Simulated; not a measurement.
# LiGa3: the cost of one run

Computed with an electronic-structure code (DFT PBE, scalar-relativistic, plane waves, PAW, unless a step's input says otherwise).

## Step 1: Starting point

The structure is tetragonal, space group I4/mmm (No. 139). The conventional cell has a = 3.978 Å, b = 3.978 Å, c = 8.144 Å, α = 90.00°, β = 90.00°, γ = 90.00°. Li (site symmetry 4/mmm) is surrounded by 12 Ga at 2.81 to 2.85 Å. Ga (site symmetry -4m2) has 8 Ga at 2.81 to 2.85 Å and 4 Li at 2.85 Å as nearest neighbours. Around Ga (site symmetry 4/mmm) lie 4 Li at 2.81 Å and 8 Ga at 2.85 Å.

Structure file:

```cif
data_structure
_symmetry_space_group_name_H-M 'I4/mmm'
_symmetry_Int_Tables_number 139
_cell_length_a 3.9784
_cell_length_b 3.9784
_cell_length_c 8.1442
_cell_angle_alpha 90.000
_cell_angle_beta 90.000
_cell_angle_gamma 90.000
_cell_volume 128.90
loop_
_atom_site_label
_atom_site_type_symbol
_atom_site_symmetry_multiplicity
_atom_site_Wyckoff_symbol
_atom_site_fract_x
_atom_site_fract_y
_atom_site_fract_z
_atom_site_occupancy
Li1 Li 2 a 0.00000 0.00000 0.00000 1
Ga1 Ga 4 d 0.00000 0.50000 0.25000 1
Ga2 Ga 2 b 0.50000 0.50000 0.00000 1
```

The structure comes from the Materials Project (structure only).

## Step 2: Self-consistent density

Input file input.yaml:

```yaml
crystal:
  lattice:
    - [3.97839924, 0.0, 0.0]
    - [0.0, 3.97839924, 0.0]
    - [-1.98919962, -1.98919962, 4.07211243]
  atoms:
    - { symbol: Li, position: [0.0, 0.0, 0.0] }
    - { symbol: Ga, position: [0.25, 0.75, 0.5] }
    - { symbol: Ga, position: [0.75, 0.25, 0.5] }
    - { symbol: Ga, position: [0.5, 0.5, 0.0] }
basis:
  ecutwfc: 420
  fft_grid_basis: typed
kpoints:
  mp_grid: { grid: [10, 10, 10] }
hamiltonian:
  xc: pbe
  pseudopotentials: { kind: paw }
scf:
  occupations: { method: gaussian, width: 0.05 }
output:
  forces: true
  stress: true
  eigenvalues: true
  bader: true
  write_density: true
  volumetric_format: npy
  elf: true
```

Launch:

```bash
> dft run input.yaml --threads 1 --pin off --max-ram 2560MiB --backend cpu --events-out ev --progress --plain --runs-dir out
```

Q: Estimate wall time and peak memory on 1 thread of Arm Neoverse N1, shared host.

About 58 s, with a peak of 0.4 GiB.
